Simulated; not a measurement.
# YAl5N6: from a guess to a relaxed structure, part 3 of 3

The task: take a trial cell of YAl5N6 to zero force and stress.

DFT PBE, scalar-relativistic, plane waves, PAW. Earlier steps stand in the parts before.

### 5 Full relaxation

The end of the coarse run is made exact in the group found at a tolerance of 0.06 Å and reduced to its primitive cell.

Input file input.yaml:

```yaml
crystal:
  lattice:
    - [5.6383965177, 0.0, 0.0]
    - [-2.8191982588, 4.8829946209, 0.0]
    - [0.0, 0.0, 5.1024703051]
  atoms:
    - { symbol: "Y", position: [0.0, 0.0, 0.9750609867] }
    - { symbol: Al, position: [0.6666666667, 0.3333333333, 0.9965231993] }
    - { symbol: Al, position: [0.3333333333, 0.6666666667, 0.9965231993] }
    - { symbol: Al, position: [0.0, 0.3497235264, 0.5020660566] }
    - { symbol: Al, position: [0.6502764736, 0.6502764736, 0.5020660566] }
    - { symbol: Al, position: [0.3497235264, 0.0, 0.5020660566] }
    - { symbol: "N", position: [0.6666666667, 0.3333333333, 0.3737519008] }
    - { symbol: "N", position: [0.3333333333, 0.6666666667, 0.3737519008] }
    - { symbol: "N", position: [0.0, 0.0, 0.4424759637] }
    - { symbol: "N", position: [0.0, 0.3852816052, 0.8719048932] }
    - { symbol: "N", position: [0.6147183948, 0.6147183948, 0.8719048932] }
    - { symbol: "N", position: [0.3852816052, 0.0, 0.8719048932] }
basis:
  ecutwfc: 420
kpoints:
  mp_grid: { grid: [6, 6, 6] }
hamiltonian:
  xc: pbe
scf:
  occupations: { method: gaussian, width: 0.02 }
output:
  forces: true
  stress: true
  eigenvalues: true
relax:
  adjacent_minimum: "off"
  f_tol: 0.01
  max_steps: 80
  cell: { stress_tol: 0.05 }
```

Run with:

```
$ dft run input.yaml --threads 1 --pin off --max-ram 2560MiB --backend cpu --events-out ev --progress --plain --runs-dir out
```

The program printed:

```text
Warning: RAYON_NUM_THREADS=1 ignored (pool sized by the plan → 1); use --threads N
Engine: dft, aarch64-unknown-linux-gnu
Pseudopotentials: kind: paw
Pseudopotential: Y, paw, valence charge 11, recommended cutoff 420 eV (normal), Y.paw
Pseudopotential: Al, paw, valence charge 3, recommended cutoff 420 eV (normal), Al.paw
Pseudopotential: N, paw, valence charge 5, recommended cutoff 420 eV (normal), N.paw
Functional definition: PBE
  parameter kappa = 0.804
  parameter beta = 0.06672455060314922
  exchange = pbe_x(kappa = kappa, mu = beta*pi^2/3)
  correlation = pbe_c(beta = beta)
Crystal: 12 atoms, lattice volume = 140.483 Å³
Basis set: ecut = 420 eV, 2765 PW (Γ), exchange–correlation on 80×80×72 points (8 copies of the dense FFT grid, shifted against one another)
Bands: 40, of which v1, the nominal top of the filled ones, is band 28 counted from 1 (27 counted from 0)
Symmetry: 6 space group operations
Space group: P31m (ITA 157), of the structure as read, at distance tolerance 5.2e-5 Å
k-points: 34 of 216 (time reversal used)
Non-local potential: Y, projectors of the file, l = 0: 3, l = 1: 2, l = 2: 2, l = 3: 1
Non-local potential: Al, projectors of the file, l = 0: 2, l = 1: 2, l = 2: 1
Non-local potential: N, projectors of the file, l = 0: 2, l = 1: 2, l = 2: 1
PAW form: soft (Blöchl's): semilocal exchange-correlation on the pseudo side does not see the compensation charge
PAW one-centre angular grid: Y, 590 points (default); XC on 64 Gauss nodes
PAW one-centre angular grid: Al, 110 points (default); XC on 64 Gauss nodes
PAW one-centre angular grid: N, 110 points (default); XC on 64 Gauss nodes
Initial density: superposition of atomic densities (neutral atoms: chi_scale 0, normalization atom), corrected by the library's trained network
Initial wavefunctions: pseudopotential atomic-orbital guess
Functional: x = pbe(κ = 0.804, μ = 0.2195149727645171), c = pbe(β = 0.06672455060314922)
SCF iter   1: F=—  HF=-8856.341592 eV  |F-HF|=—  |Δ(HF+E_count)|=         —  Δρ=2.25e-3  dr2=7.43e-3  ethr=1.77e-3  ⟨swp⟩=6.4  Hψ=6337  notcnv=0  defer=12
preconditioner: auto → Resta (q_TF=auto, 2.341 Å⁻¹)  ε∞=4.0  [insulator: Δε(μ)=3.336 eV  Ē_g=13.251 eV  σ=0.020 eV  W_gap=1.00  n_scr=26 (ndim 8)  ℏωp=23.0 eV  f_vac=0.000  D(μ)=0.00/eV (n_scr^D=0)  ε∞_Penn≈4.0]
SCF iter   2: F=—  HF=-8856.340602 eV  |F-HF|=—  |Δ(HF+E_count)|=   9.91e-4  Δρ=1.11e-3  dr2=1.29e-3  ethr=1.33e-5  ⟨swp⟩=2.1  Hψ=2605  notcnv=0  defer=166
SCF iter   3: F=—  HF=-8856.340647 eV  |F-HF|=—  |Δ(HF+E_count)|=   4.57e-5  Δρ=4.35e-4  dr2=2.85e-4  ethr=2.31e-6  ⟨swp⟩=2.9  Hψ=2057  notcnv=0  defer=166
SCF iter   4: F=—  HF=-8856.340662 eV  |F-HF|=—  |Δ(HF+E_count)|=   1.43e-5  Δρ=9.05e-5  dr2=8.97e-6  ethr=5.09e-7  ⟨swp⟩=2.0  Hψ=1779  notcnv=0  defer=166
SCF iter   5: F=—  HF=-8856.340112 eV  |F-HF|=—  |Δ(HF+E_count)|=   5.50e-4  Δρ=4.68e-5  dr2=3.41e-6  ethr=1.60e-8  ⟨swp⟩=2.0  Hψ=2037  notcnv=0  defer=166
SCF iter   6: F=—  HF=-8856.340111 eV  |F-HF|=—  |Δ(HF+E_count)|=   4.00e-7  Δρ=1.13e-5  dr2=2.00e-7  ethr=6.09e-9  ⟨swp⟩=2.0  Hψ=1879  notcnv=0  defer=166
SCF iter   7: F=-8856.340111 eV  HF=-8856.340111 eV  |F-HF|=2.68e-9  |Δ(HF+E_count)|=   8.66e-9  Δρ=4.16e-6  dr2=2.39e-8  ethr=1.79e-10  ⟨swp⟩=10.2  Hψ=5658  notcnv=0
SCF 1 converged in 7 iterations: F = -8856.340111 eV  dr2 = 2.39e-8
relax step   1: F+E_penalty+E_count = -8856.34011147 eV  Δ(F+E_penalty+E_count) = +0.000e0 eV  max|allowed force component| = 3.787e-3 eV/Å  Δτ_max = 0.0000 Å  P = -0.331 GPa  Ω = 140.483 Å³  (7 SCF iters, dr2 threshold 1.00e-7 eV, accepted)
Crystal: 12 atoms, lattice volume = 140.308 Å³
Initial density: handed on by an earlier stage of this run
Initial wavefunctions: those handed on with the density
iter 1 solved again at ethr=2.02e-7 eV; its pass at ethr=3.10e-3 eV (dr2=1.13e-4 eV) is discarded
SCF iter   1: F=—  HF=-8856.341403 eV  |F-HF|=—  |Δ(HF+E_count)|=         —  Δρ=2.53e-4  dr2=1.16e-4  ethr=2.02e-7  ⟨swp⟩=2.0  Hψ=4283  notcnv=0
preconditioner: auto → Resta (q_TF=auto, 2.341 Å⁻¹)  ε∞=4.0  [insulator: Δε(μ)=3.305 eV  Ē_g=13.251 eV  σ=0.020 eV  W_gap=1.00  n_scr=26 (ndim 8)  ℏωp=23.0 eV  f_vac=0.000  D(μ)=0.00/eV (n_scr^D=0)  ε∞_Penn≈4.0]
SCF iter   2: F=—  HF=-8856.340815 eV  |F-HF|=—  |Δ(HF+E_count)|=   5.88e-4  Δρ=7.58e-5  dr2=1.32e-5  ethr=2.02e-7  ⟨swp⟩=2.0  Hψ=1972  notcnv=0
SCF iter   3: F=—  HF=-8856.340811 eV  |F-HF|=—  |Δ(HF+E_count)|=   3.10e-6  Δρ=3.60e-5  dr2=2.74e-6  ethr=2.36e-8  ⟨swp⟩=2.4  Hψ=1936  notcnv=0
SCF iter   4: F=-8856.340811 eV  HF=-8856.340811 eV  |F-HF|=2.34e-8  |Δ(HF+E_count)|=   3.40e-7  Δρ=9.46e-6  dr2=1.26e-7  ethr=4.96e-10  ⟨swp⟩=6.0  Hψ=6226  notcnv=0
SCF 2 converged in 4 iterations: F = -8856.340811 eV  dr2 = 1.26e-7
relax step   2: F+E_penalty+E_count = -8856.34081113 eV  Δ(F+E_penalty+E_count) = -6.997e-4 eV  max|allowed force component| = 8.319e-3 eV/Å  Δτ_max = 0.0010 Å  P = -0.108 GPa  Ω = 140.308 Å³  energy of the carried Pulay correction = +4.665e-4 eV  (4 SCF iters, dr2 threshold 2.78e-7 eV, accepted)
Crystal: 12 atoms, lattice volume = 140.223 Å³
iter 1 solved again at ethr=6.15e-8 eV; its pass at ethr=3.10e-3 eV (dr2=3.44e-5 eV) is discarded
SCF iter   1: F=—  HF=-8856.341643 eV  |F-HF|=—  |Δ(HF+E_count)|=         —  Δρ=1.46e-4  dr2=3.46e-5  ethr=6.15e-8  ⟨swp⟩=1.8  Hψ=4209  notcnv=0
preconditioner: auto → Resta (q_TF=auto, 2.341 Å⁻¹)  ε∞=4.0  [insulator: Δε(μ)=3.307 eV  Ē_g=13.254 eV  σ=0.020 eV  W_gap=1.00  n_scr=26 (ndim 8)  ℏωp=23.0 eV  f_vac=0.000  D(μ)=0.00/eV (n_scr^D=0)  ε∞_Penn≈4.0]
SCF iter   2: F=—  HF=-8856.341077 eV  |F-HF|=—  |Δ(HF+E_count)|=   5.66e-4  Δρ=4.80e-5  dr2=2.65e-6  ethr=6.15e-8  ⟨swp⟩=2.0  Hψ=1976  notcnv=0
SCF iter   3: F=—  HF=-8856.341077 eV  |F-HF|=—  |Δ(HF+E_count)|=   3.93e-7  Δρ=2.35e-5  dr2=8.02e-7  ethr=4.73e-9  ⟨swp⟩=1.0  Hψ=1360  notcnv=0
SCF iter   4: F=—  HF=-8856.341077 eV  |F-HF|=—  |Δ(HF+E_count)|=   6.95e-9  Δρ=5.64e-6  dr2=5.16e-8  ethr=1.43e-9  ⟨swp⟩=3.0  Hψ=2469  notcnv=0
SCF iter   5: F=-8856.341077 eV  HF=-8856.341077 eV  |F-HF|=1.46e-8  |Δ(HF+E_count)|=   9.11e-9  Δρ=3.74e-6  dr2=2.21e-8  ethr=5.95e-11  ⟨swp⟩=5.9  Hψ=4938  notcnv=0
SCF 3 converged in 5 iterations: F = -8856.341077 eV  dr2 = 2.21e-8
relax step   3: F+E_penalty+E_count = -8856.34107687 eV  Δ(F+E_penalty+E_count) = -2.657e-4 eV  max|allowed force component| = 6.604e-3 eV/Å  Δτ_max = 0.0009 Å  P = -0.004 GPa  Ω = 140.223 Å³  energy of the carried Pulay correction = +6.947e-4 eV  (5 SCF iters, dr2 threshold 3.33e-8 eV, accepted)
Initial wavefunctions: pseudopotential atomic-orbital guess (no wavefunctions were taken with the density)
iter 1 solved again at ethr=9.38e-8 eV; its pass at ethr=3.10e-3 eV (dr2=5.25e-5 eV) is discarded
SCF iter   1: F=—  HF=-8856.340858 eV  |F-HF|=—  |Δ(HF+E_count)|=         —  Δρ=1.29e-5  dr2=6.75e-8  ethr=9.38e-8  ⟨swp⟩=3.2  Hψ=10222  notcnv=0
preconditioner: auto → Resta (q_TF=auto, 2.341 Å⁻¹)  ε∞=4.0  [insulator: Δε(μ)=3.305 eV  Ē_g=13.253 eV  σ=0.020 eV  W_gap=1.00  n_scr=26 (ndim 8)  ℏωp=23.0 eV  f_vac=0.000  D(μ)=0.00/eV (n_scr^D=0)  ε∞_Penn≈4.0]
SCF iter   2: F=—  HF=-8856.340303 eV  |F-HF|=—  |Δ(HF+E_count)|=   5.56e-4  Δρ=6.80e-6  dr2=1.98e-8  ethr=1.21e-10  ⟨swp⟩=3.2  Hψ=2818  notcnv=0
SCF iter   3: F=—  HF=-8856.340303 eV  |F-HF|=—  |Δ(HF+E_count)|=   2.13e-8  Δρ=3.36e-6  dr2=4.77e-9  ethr=3.54e-11  ⟨swp⟩=2.0  Hψ=1946  notcnv=0
SCF iter   4: F=—  HF=-8856.340303 eV  |F-HF|=—  |Δ(HF+E_count)|=   8.14e-9  Δρ=1.33e-6  dr2=1.30e-9  ethr=8.52e-12  ⟨swp⟩=2.0  Hψ=1953  notcnv=0
SCF iter   5: F=-8856.340303 eV  HF=-8856.340303 eV  |F-HF|=1.46e-11  |Δ(HF+E_count)|=  8.53e-10  Δρ=2.27e-7  dr2=8.29e-11  ethr=1.00e-12  ⟨swp⟩=3.4  Hψ=5177  notcnv=0
SCF 4 converged in 5 iterations: F = -8856.340303 eV  dr2 = 8.29e-11
relax step   4: F+E_penalty+E_count = -8856.34030274 eV  Δ(F+E_penalty+E_count) = +7.741e-4 eV  max|allowed force component| = 6.631e-3 eV/Å  Δτ_max = 0.0000 Å  P = -0.013 GPa  Ω = 140.223 Å³  stress off target by 1.49e-2 GPa  SCF on the basis re-selected at this cell (its energy is not comparable with the rows above)  (5 SCF iters)
basis re-selected at this cell: Δ(F+E_penalty+E_count) = +7.741e-4 eV, ΔP = -0.009 GPa vs the last step (what re-selecting the basis moved, of the pressure what is left beyond the Pulay correction that the steps carried, after the strain that the cell walked since its last selection, with what the two solves' SCF thresholds leave and, on support functions, any second-order correction that the steps lacked; it is no measure of the basis error at this ecutwfc). This SCF's stress stands 1.49e-2 GPa from its target on what of the cell is left free (relax.cell.stress_tol is 5.00e-2 GPa) and its largest allowed force component is 6.63e-3 eV/Å (relax.f_tol is 1.00e-2 eV/Å): within both
SCF converged after 5 iterations
Free energy (F): -8856.340303 eV
Harris-Foulkes:  -8856.340303 eV  (|F-HF|=1.46e-11)
Internal energy: -8856.340303 eV  (E = F + TS)
E sigma→0 (E₀):  -8856.340303 eV
Fermi energy:    9.315276 eV
--- Per-component energies (eV) ---
  E_band       = -16.120121
  E_kinetic    = 1229.989889
  E_local      = -1965.915951  (includes V_loc(G=0)·N_el)
  E_nonlocal   = 371.166383
  E_hartree    = 676.063755
  E_xc         = -743.213805
  E_vxc        = -816.114380  (∫ρ·V_xc dr)
  E_paw        = -5927.158620  (= ΣΔE_a)
  E_vpaw       = -187.374190  (= ΣTr[D̂ρ^β])
  E_aug_tail   = 0.000579  (compensation charges beyond the density's cutoff)
  E_ewald      = -2497.272532
  E_smearing   = -0.000000  (= −TS)
  E_closure    = 0.000000  (closes the sum)
  Σ components = -8856.340303   (vs F -8856.340303, Δ=0.00e0)
--- Forces (eV/Å), atoms counted from 1 ---
  atom   1  Y     -0.00000000     0.00000000    -0.00662972
  atom   2  Al     0.00000000     0.00000000    -0.00139269
  atom   3  Al    -0.00000000    -0.00000000    -0.00139269
  atom   4  Al     0.00074914    -0.00129756     0.00368481
  atom   5  Al     0.00074914     0.00129756     0.00368481
  atom   6  Al    -0.00149829     0.00000000     0.00368481
  atom   7  N      0.00000000     0.00000000    -0.00138123
  atom   8  N     -0.00000000    -0.00000000    -0.00138123
  atom   9  N      0.00000000    -0.00000000    -0.00084366
  atom  10  N     -0.00151002     0.00261542     0.00066006
  atom  11  N     -0.00151002    -0.00261542     0.00066006
  atom  12  N      0.00302003    -0.00000000     0.00066006
  max |Σ_I F_I| component: 1.34e-5 eV/Å
--- Stress (GPa, compression-positive) ---
       -0.014914       0.000000       0.000000
        0.000000      -0.014914       0.000000
        0.000000       0.000000      -0.008336
  P = ⅓ Tr σ = -0.0127 GPa (-0.127 kbar)
--- Band table (eV; the first three rows and the last of 34) ---
  k-point 0: bands = ["-32.5453", "-12.8491", "-12.8491", "-12.7489", "-6.9956", "-5.1402", "-5.1320", "-4.8192", "-4.6317", "-4.6317", "2.2784", "3.1505", "3.4158", "3.4158", "3.7541", "3.7541", "5.0933", "5.0933", "5.1066", "5.6779", "5.6779", "6.3793", "6.6851", "6.6851", "7.1133", "7.1133", "7.1139", "7.5002", "10.9679", "11.3356", "11.3356", "13.2052", "13.2052", "14.1197", "14.6840", "15.0941", "15.0941", "16.7371", "16.7371", "17.1682"]
  k-point 1: bands = ["-32.5452", "-12.8484", "-12.8484", "-12.7666", "-6.8911", "-5.2861", "-5.1214", "-4.7595", "-4.6235", "-4.6235", "2.5594", "2.8669", "3.2354", "3.2354", "3.6544", "3.6544", "5.2980", "5.2980", "5.5164", "5.7556", "5.7556", "6.0322", "6.7248", "6.7248", "6.8229", "7.1000", "7.1000", "7.2912", "11.4062", "11.6090", "11.6090", "13.1912", "13.1912", "14.2409", "15.0418", "15.0418", "15.0881", "16.2315", "16.5550", "16.5550"]
  k-point 2: bands = ["-32.5450", "-12.8470", "-12.8470", "-12.8013", "-6.5994", "-5.6761", "-5.0998", "-4.6113", "-4.6067", "-4.6067", "2.4638", "2.8566", "2.8566", "3.2972", "3.7116", "3.7116", "5.0992", "5.0992", "5.2720", "5.9776", "6.2001", "6.3413", "6.3413", "6.7559", "6.7559", "7.0987", "7.0987", "7.2574", "12.1867", "12.2141", "12.2141", "13.1176", "13.1176", "14.0981", "14.9610", "14.9610", "15.1049", "16.0666", "16.0666", "16.1611"]
  k-point 33: bands = ["-32.5451", "-12.8695", "-12.8695", "-12.7639", "-5.9638", "-5.9638", "-5.3451", "-4.7647", "-4.7647", "-4.6068", "2.7916", "2.7916", "3.3006", "3.6625", "3.6625", "4.2532", "4.2532", "4.7498", "5.6045", "5.8836", "5.9901", "5.9901", "6.6823", "6.6823", "6.7034", "6.9198", "7.3373", "7.3373", "11.9248", "11.9248", "12.7724", "12.9196", "12.9196", "14.3035", "14.5864", "14.5864", "14.9672", "15.5707", "15.5707", "16.7549"]
--- Relaxed structure (3 steps of the walk, 3 accepted, 1 SCFs on fresh bases) ---
  F+E_penalty+E_count = -8856.34030274 eV   max|allowed force component| = 6.631e-3 eV/Å   (the final SCF, on the basis selected at the relaxed cell)
  cell:  # Å, volume = 140.2229 Å³
    - [5.635168395894583, -2.885084917439408e-11, -1.71094368345553e-19]
    - [-2.8175841979223053, 4.8801989854623375, -9.535690744174698e-20]
    - [-1.5483195109129775e-19, -1.8903517762970813e-19, 5.09887600655233]
  atoms:
    - { symbol: Y, position: [5.1169042998376066e-21, 1.028621629652152e-21, 0.9751444611338681] }
    - { symbol: Al, position: [0.6666666666666665, 0.33333333333333337, 0.9965618271699267] }
    - { symbol: Al, position: [0.3333333333333333, 0.6666666666666667, 0.9965618271699267] }
    - { symbol: Al, position: [2.7779089952625786e-17, 0.34966587737459, 0.5019756597962636] }
    - { symbol: Al, position: [0.65033412262541, 0.65033412262541, 0.5019756597962636] }
    - { symbol: Al, position: [0.34966587737458993, -6.189027479700987e-21, 0.5019756597962636] }
    - { symbol: N, position: [0.6666666666666665, 0.33333333333333337, 0.37379177020063087] }
    - { symbol: N, position: [0.3333333333333333, 0.6666666666666667, 0.37379177020063087] }
    - { symbol: N, position: [1.7898751964180882e-21, -2.2984074737673874e-21, 0.44246009387983015] }
    - { symbol: N, position: [5.555199510540853e-17, 0.38523081545873067, 0.871920423618799] }
    - { symbol: N, position: [0.6147691845412692, 0.6147691845412693, 0.871920423618799] }
    - { symbol: N, position: [0.38523081545873056, -2.764716676467695e-21, 0.871920423618799] }
```

Run time: 77 s. Hardware: 1 thread of Arm Neoverse V1, shared host; peak memory 0.45 GiB.

Relaxation path:

| step | energy from step 1 (eV/cell) | largest force component (eV/Å) | pressure (GPa) | volume (Å³) |
| --- | --- | --- | --- | --- |
| 1 | 0.0000 | 0.0038 | -0.33 | 140.48 |
| 2 | -0.0007 | 0.0083 | -0.11 | 140.31 |
| 3 | -0.0010 | 0.0066 | 0.00 | 140.22 |
| 4 | -0.0002 | 0.0066 | -0.01 | 140.22 |

Step 1 is the start. Step 4 repeats the geometry before it on a plane-wave basis chosen anew for that cell, so its energy need not be comparable with the rows above.

|  | before | after | change |
| --- | --- | --- | --- |
| a (Å) | 5.638 | 5.635 | -0.1 % |
| b (Å) | 5.638 | 5.635 | -0.1 % |
| c (Å) | 5.102 | 5.099 | -0.1 % |
| volume (Å³/atom) | 11.71 | 11.69 | -0.2 % |
| shortest distance (Å) | 1.863 | 1.862 | -0.1 % |
| space group (0.01 Å) | P31m | P31m | same |

The run keeps the 6 symmetry operations of the start, so it could not have lowered the symmetry.

### 6 Results

This closing draws on all 3 parts. Changes of volume or cell count from the first structure of part 1.

| quantity | value |
| --- | --- |
| symmetry at the end (tolerance 0.02 Å) | space group P31m (No. 157) |
| conventional cell | a = 5.635 Å, b = 5.635 Å, c = 5.099 Å, α = 90.00°, β = 90.00°, γ = 120.00° |
| volume | 11.69 Å³/atom |
| energy over the elements (uncorrected; H, N, O, F and Cl as molecules) | -1.34 eV/atom |
| gap on the mesh | 3.31 eV |

What this shows: The space group P31m (No. 157) is kept, and the volume per atom shrinks by 14.3 % from the first guess. A negative formation energy is needed for stability but isn't enough; other structures and compounds were not set against it here. No finished test with a distortion of lower symmetry is shown, so the end may be a saddle point.
